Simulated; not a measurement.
This script makes vertical energies of changing the electron count of C2H4AlBr, SMILES Br[CH]1[CH2][AlH]1 with the DFT code, driven from Python.

Script `c2h4albr.py`:
```python
import dft as az


def single_point(molecule, charge=0, unpaired=0):
    calc = molecule.calculation().basis(gaussian="def2-SVPD").functional("CAM-B3LYP")
    if charge:
        calc = calc.charge(charge)
    if unpaired:
        calc = calc.spin("collinear", total=unpaired)
    report = calc.run(threads=1).report
    if report["published_state_doubts"]:
        print("  doubts:", report["published_state_doubts"])
    return report["free_energy_ev"]

system = (
    az.Crystal.molecule()
    .atom("Br", (-1.9478, 1.1802, -0.0213))
    .atom("C", (-0.3276, 0.4665, -0.6545))
    .atom("C", (0.7066, 0.3574, 0.4172))
    .atom("Al", (0.0301, -1.3951, -0.0638))
    .atom("H", (0.0628, 0.7579, -1.6696))
    .atom("H", (0.4451, 0.7768, 1.4205))
    .atom("H", (1.7985, 0.5447, 0.0725))
    .atom("H", (-0.6755, -2.7454, 0.4431))
)

parent = single_point(system, 0, 0)
cation = single_point(system, 1, 1)
print(f"E(N)   = {parent:.5f} eV")
print(f"E(N-1) = {cation:.5f} eV  (1 unpaired)")
print(f"vertical ionisation energy {cation - parent:.3f} eV")
anion = single_point(system, -1, 1)
print(f"E(N+1) = {anion:.5f} eV  (1 unpaired)")
print(f"vertical electron affinity {parent - anion:.3f} eV" + ("" if anion < parent else " (unbound in this basis)"))
print(f"fundamental gap IP - EA = {cation + anion - 2 * parent:.3f} eV")
```

What does it cost to change the electron count at this fixed geometry?

At this unrelaxed geometry removing an electron costs 7.43 eV and adding one releases 0.87 eV.

What the script printed:

```console
$ python c2h4albr.py
E(N)   = -78770.14661 eV
E(N-1) = -78762.71777 eV  (1 unpaired)
vertical ionisation energy 7.429 eV
E(N+1) = -78771.01852 eV  (1 unpaired)
vertical electron affinity 0.872 eV
fundamental gap IP - EA = 6.557 eV
```

Caveats:
- Total energies depend on the basis set; only differences at equal settings carry meaning.
- The geometry is a force-field or estimated start, not a minimum of this method, and the basis set is short of its limit. All parts are taken at fixed geometry, without zero-point energy. At an unrelaxed start these energies can be a whole eV from those at the minimum, and a small affinity can change sign.
- Run time: 29 s on 1 thread of Arm Neoverse V2 (shared host), peak memory 0.64 GiB.
